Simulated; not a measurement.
# Zr3Hg: the cost of one run

Method: DFT PBE, scalar-relativistic, plane waves, PAW.

## (1) The starting structure

Symmetry: Fm-3m, No. 225, cubic system. The conventional cell has a = 7.165 Å, b = 7.165 Å, c = 7.165 Å, α = 90.00°, β = 90.00°, γ = 90.00°. Around Zr (site symmetry m-3m) lie 8 Zr at 3.10 Å. Zr (site symmetry -43m) has 4 Zr at 3.10 Å and 4 Hg at 3.10 Å as nearest neighbours. Hg (site symmetry m-3m) is surrounded by 8 Zr at 3.10 Å.

As a file:

```cif
data_structure
_symmetry_space_group_name_H-M 'Fm-3m'
_symmetry_Int_Tables_number 225
_cell_length_a 7.1648
_cell_length_b 7.1648
_cell_length_c 7.1648
_cell_angle_alpha 90.000
_cell_angle_beta 90.000
_cell_angle_gamma 90.000
_cell_volume 367.80
loop_
_atom_site_label
_atom_site_type_symbol
_atom_site_symmetry_multiplicity
_atom_site_Wyckoff_symbol
_atom_site_fract_x
_atom_site_fract_y
_atom_site_fract_z
_atom_site_occupancy
Zr1 Zr 4 b 0.50000 0.00000 0.00000 1
Zr2 Zr 8 c 0.25000 0.75000 0.75000 1
Hg1 Hg 4 a 0.00000 0.00000 0.00000 1
```

This is candidate A: BiF3 (D0_3) type (Fm-3m, No. 225).

(A quick probe on a coarse mesh, which set the mesh and smearing, is not shown.)

## (3) A loose first relaxation (candidate A)

Contents of input.yaml:

```yaml
crystal:
  lattice:
    - [0.0, 3.5823861073, 3.5823861073]
    - [3.5823861073, 0.0, 3.5823861073]
    - [3.5823861073, 3.5823861073, 0.0]
  atoms:
    - { symbol: Zr, position: [0.5, 0.5, 0.5] }
    - { symbol: Zr, position: [0.25, 0.25, 0.25] }
    - { symbol: Zr, position: [0.75, 0.75, 0.75] }
    - { symbol: Hg, position: [0.0, 0.0, 0.0] }
basis:
  ecutwfc: 420
kpoints:
  mp_grid: { grid: [4, 4, 4] }
hamiltonian:
  xc: pbe
scf:
  occupations: { method: gaussian, width: 0.1 }
  lower_state_search: "off"
output:
  forces: true
  stress: true
  eigenvalues: true
relax:
  adjacent_minimum: "off"
  f_tol: 0.04
  max_steps: 70
  cell: { stress_tol: 0.4 }
```

On the command line:

```console
$ dft run input.yaml --threads 1 --pin off --max-ram 2560MiB --backend cpu --events-out ev --progress --plain --runs-dir out
```

**Question.** How long does this run take on 1 thread of AMD EPYC 9R45 (Zen 5), shared host, and how much memory does it need?

About 2.9 s, with a peak of 0.42 GiB.
